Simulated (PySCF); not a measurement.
# A gas-phase reaction: H7N3OZr + F5HMoO → F5H6MoN3OZr + H2O, part 2 of 2

PySCF 2.14.0. Atoms count from 0, parts from 1.

## Step 5: Energies of the species: B3LYP-D3(0)/STO-3G

The job: settings as JSON, then the geometry in Å.

```
{"job": {"kind": "react", "xc": "B3LYP", "basis": "STO-3G", "disp": "d3zero", "scf": {"damp": 0.9, "max_cycle": 90}}, "charge": 0, "multiplicity": 1}
-1 H7N3OZr charge 0 multiplicity 1
N     -1.509970     1.218300    -0.299080
Zr     0.165890     0.051600    -0.100200
N     -0.175040    -1.807140    -0.877020
N      0.612350    -0.136680     1.885310
O      1.544930     0.945160    -1.056510
H     -1.889460     1.246420    -1.256510
H     -2.296450     0.930440     0.300120
H      0.461080    -2.082540    -1.638320
H     -0.174190    -2.590360    -0.210080
H      0.249430     0.603650     2.501190
H      1.611390    -0.228890     2.116380
H      1.400030     1.850040    -1.365260

-1 F5HMoO charge 0 multiplicity 1
O     -0.352270     1.316030     0.418160
Mo     0.073930    -0.277690    -0.087740
F      0.507590    -1.900920    -0.602560
F     -1.529220    -0.889950     0.274380
F      1.707860     0.217920    -0.488530
F      0.604480    -0.715890     1.525590
F     -0.424030     0.044700    -1.738250
H     -0.588330     2.205800     0.698960

+1 F5H6MoN3OZr charge 0 multiplicity 1
N      1.567010     0.632850    -1.809030
Zr    -0.028300     0.453190    -0.548900
N      0.311320     2.046970     0.664840
N     -1.521710     1.243290    -1.692600
O     -0.533900    -1.655810    -0.364900
Mo    -0.252530    -2.041380     1.220910
F     -1.724120    -2.974880     1.532830
F      1.286640    -0.919640     1.125130
F     -1.099330    -0.442790     1.683290
F      0.760890    -3.465250     0.962250
F      0.139860    -2.128380     2.943130
H      2.445200     0.441400    -1.303180
H      1.720780     1.504000    -2.331530
H     -0.492320     2.659590     0.865240
H      0.667970     1.734920     1.578700
H     -1.762450     0.689190    -2.526490
H     -1.485010     2.222730    -1.999690

+1 H2O charge 0 multiplicity 1
O      0.001100     0.379290    -0.008690
H      0.771620    -0.192010     0.003680
H     -0.772720    -0.187280     0.005010
```

Method: B3LYP-D3(0)/STO-3G reaction energy of separated species, gas phase.

The log of the run:

```text
species 1 (H7N3OZr)
damping 0.90 in the first 6 cycles
final grid: 96192 points
cycle   1  E = -3744.7832352968  dE = -5.660e+00  |g| = 8.867e-01  |ddm| = 4.698e+00
cycle   2  E = -3744.8693639933  dE = -8.613e-02  |g| = 7.301e-01  |ddm| = 2.245e-01
cycle   3  E = -3744.9270212677  dE = -5.766e-02  |g| = 6.018e-01  |ddm| = 1.819e-01
cycle   4  E = -3744.9656310043  dE = -3.861e-02  |g| = 4.975e-01  |ddm| = 1.474e-01
cycle   5  E = -3744.9916255110  dE = -2.599e-02  |g| = 4.129e-01  |ddm| = 1.197e-01
cycle   6  E = -3745.0114603654  dE = -1.983e-02  |g| = 3.573e-01  |ddm| = 9.896e-01
cycle   7  E = -3744.9862535101  dE =  2.521e-02  |g| = 4.406e-01  |ddm| = 9.982e-01
cycle   8  E = -3745.0486273797  dE = -6.237e-02  |g| = 6.236e-02  |ddm| = 6.419e-01
cycle   9  E = -3745.0500599238  dE = -1.433e-03  |g| = 5.770e-03  |ddm| = 8.940e-02
cycle  10  E = -3745.0500644187  dE = -4.495e-06  |g| = 4.552e-03  |ddm| = 1.368e-02
cycle  11  E = -3745.0500711348  dE = -6.716e-06  |g| = 1.788e-04  |ddm| = 5.942e-03
cycle  12  E = -3745.0500711419  dE = -7.178e-09  |g| = 1.228e-04  |ddm| = 4.104e-04
cycle  13  E = -3745.0500711467  dE = -4.763e-09  |g| = 2.337e-05  |ddm| = 1.865e-04
cycle  14  E = -3745.0500711469  dE = -1.892e-10  |g| = 6.792e-06  |ddm| = 2.798e-05
converged SCF energy = -3745.0500711469

species 2 (F5HMoO)
damping 0.90 in the first 6 cycles
final grid: 89008 points
cycle   1  E = -4503.2723129931  dE = -5.704e+00  |g| = 1.808e+00  |ddm| = 3.784e+00
cycle   2  E = -4503.6584981581  dE = -3.862e-01  |g| = 1.542e+00  |ddm| = 4.467e-01
cycle   3  E = -4503.9653490890  dE = -3.069e-01  |g| = 1.262e+00  |ddm| = 4.057e-01
cycle   4  E = -4504.1839512044  dE = -2.186e-01  |g| = 9.872e-01  |ddm| = 3.506e-01
cycle   5  E = -4504.3226593196  dE = -1.387e-01  |g| = 7.411e-01  |ddm| = 2.854e-01
cycle   6  E = -4503.5624036640  dE =  7.603e-01  |g| = 1.886e+00  |ddm| = 2.423e+00
cycle   7  E = -4502.7531975174  dE =  8.092e-01  |g| = 2.181e+00  |ddm| = 4.205e+00
cycle   8  E = -4504.4721289640  dE = -1.719e+00  |g| = 2.503e-01  |ddm| = 2.904e+00
cycle   9  E = -4504.4651846850  dE =  6.944e-03  |g| = 2.791e-01  |ddm| = 5.191e-01
cycle  10  E = -4504.4894873342  dE = -2.430e-02  |g| = 1.891e-02  |ddm| = 3.475e-01
cycle  11  E = -4504.4895366347  dE = -4.930e-05  |g| = 1.357e-02  |ddm| = 3.792e-02
cycle  12  E = -4504.4896001558  dE = -6.352e-05  |g| = 1.219e-03  |ddm| = 1.887e-02
cycle  13  E = -4504.4896007287  dE = -5.729e-07  |g| = 1.942e-04  |ddm| = 1.953e-03
cycle  14  E = -4504.4896007384  dE = -9.642e-09  |g| = 3.914e-05  |ddm| = 1.656e-04
cycle  15  E = -4504.4896007387  dE = -3.201e-10  |g| = 1.942e-05  |ddm| = 5.852e-05
converged SCF energy = -4504.4896007387

species 3 (F5H6MoN3OZr)
damping 0.90 in the first 6 cycles
final grid: 163248 points
cycle   1  E = -8172.7759221078  dE = -1.150e+01  |g| = 2.009e+00  |ddm| = 5.716e+00
cycle   2  E = -8173.2576080012  dE = -4.817e-01  |g| = 1.707e+00  |ddm| = 5.122e-01
cycle   3  E = -8173.6372521222  dE = -3.796e-01  |g| = 1.393e+00  |ddm| = 4.634e-01
cycle   4  E = -8173.9057139814  dE = -2.685e-01  |g| = 1.086e+00  |ddm| = 4.005e-01
cycle   5  E = -8174.0739332193  dE = -1.682e-01  |g| = 8.140e-01  |ddm| = 3.253e-01
cycle   6  E = -8171.7643805285  dE =  2.310e+00  |g| = 2.677e+00  |ddm| = 3.875e+00
cycle   7  E = -8118.3053267849  dE =  5.346e+01  |g| = 7.779e+00  |ddm| = 1.405e+01
cycle   8  E = -8172.5212864882  dE = -5.422e+01  |g| = 2.181e+00  |ddm| = 1.303e+01
cycle   9  E = -8174.0681521720  dE = -1.547e+00  |g| = 8.175e-01  |ddm| = 3.568e+00
cycle  10  E = -8174.2597506266  dE = -1.916e-01  |g| = 2.325e-01  |ddm| = 1.146e+00
cycle  11  E = -8174.2640105832  dE = -4.260e-03  |g| = 2.151e-01  |ddm| = 5.859e-01
cycle  12  E = -8174.2780164640  dE = -1.401e-02  |g| = 8.113e-02  |ddm| = 2.932e-01
cycle  13  E = -8174.2799300452  dE = -1.914e-03  |g| = 2.329e-02  |ddm| = 1.106e-01
cycle  14  E = -8174.2800528825  dE = -1.228e-04  |g| = 1.047e-02  |ddm| = 3.629e-02
cycle  15  E = -8174.2800868909  dE = -3.401e-05  |g| = 2.159e-03  |ddm| = 1.573e-02
cycle  16  E = -8174.2800880708  dE = -1.180e-06  |g| = 1.143e-03  |ddm| = 3.744e-03
cycle  17  E = -8174.2800885316  dE = -4.608e-07  |g| = 1.963e-04  |ddm| = 1.662e-03
cycle  18  E = -8174.2800885425  dE = -1.087e-08  |g| = 8.472e-05  |ddm| = 3.550e-04
cycle  19  E = -8174.2800885443  dE = -1.808e-09  |g| = 5.899e-05  |ddm| = 1.632e-04
cycle  20  E = -8174.2800885453  dE = -9.604e-10  |g| = 8.731e-06  |ddm| = 6.884e-05
converged SCF energy = -8174.2800885453

species 4 (H2O)
damping 0.90 in the first 6 cycles
final grid: 21952 points
cycle   1  E = -75.2410414041  dE =  8.566e-02  |g| = 4.481e-01  |ddm| = 1.679e+00
cycle   2  E = -75.2616535561  dE = -2.061e-02  |g| = 3.781e-01  |ddm| = 9.965e-02
cycle   3  E = -75.2764558208  dE = -1.480e-02  |g| = 3.176e-01  |ddm| = 8.529e-02
cycle   4  E = -75.2869821436  dE = -1.053e-02  |g| = 2.659e-01  |ddm| = 7.268e-02
cycle   5  E = -75.2944151728  dE = -7.433e-03  |g| = 2.222e-01  |ddm| = 6.172e-02
cycle   6  E = -75.3036167134  dE = -9.202e-03  |g| = 1.590e-01  |ddm| = 5.494e-01
cycle   7  E = -75.3077455538  dE = -4.129e-03  |g| = 1.121e-01  |ddm| = 3.622e-01
cycle   8  E = -75.3118198511  dE = -4.074e-03  |g| = 5.381e-04  |ddm| = 1.474e-01
cycle   9  E = -75.3118199478  dE = -9.674e-08  |g| = 1.292e-05  |ddm| = 7.016e-04
cycle  10  E = -75.3118199479  dE = -1.340e-10  |g| = 5.940e-07  |ddm| = 5.284e-05
converged SCF energy = -75.3118199479

Reaction energy = -35.835 kcal/mol
```

It took 53 s on 1 thread of AMD EPYC, shared host; peak memory 0.7 GiB.

It converged, yet the result is unsound: the basis STO-3G is minimal.

## Step 6: Comparing the runs

Energies in kcal/mol, with wall time:

```
                   run  reaction     time
 PBE0-D3(BJ)/def2-SVPD    -26.16    3 min
M06-2X-D3(0)/def2-SVPD    -31.51  4.5 min
          revPBE/3-21G    -25.10  3.5 min
```

## Step 7: Summary of results

This closing draws on all 2 parts.

| quantity | value |
| --- | --- |
| reaction energy (PBE0-D3(BJ)/def2-SVPD) | -26.16 kcal/mol |
| ΔH, ΔG at 298 K (xTB thermal terms) | -25.3, -23.1 kcal/mol |
| range of the reaction energy over the runs of this table | -31.51 to -25.10 kcal/mol |
| runs | 4, of which 0 failed and 1 ended on unsound input |

**Reading.** The reaction is exothermic by 25.3 kcal/mol in the gas phase; dispersion gives -2.12, and xTB itself gave -28.32 for the electronic energy (xTB energies and thermal terms come from the earlier relaxation of each species, not shown). No barrier was sought. The reaction energy runs from -31.51 (M06-2X-D3(0)/def2-SVPD) to -25.10 kcal/mol (revPBE/3-21G). Some runs hold a dispersion term and some don't. A small split-valence basis is among them. Tight-binding geometries are rough for metal atoms; that holds for every run here that uses one unrelaxed.
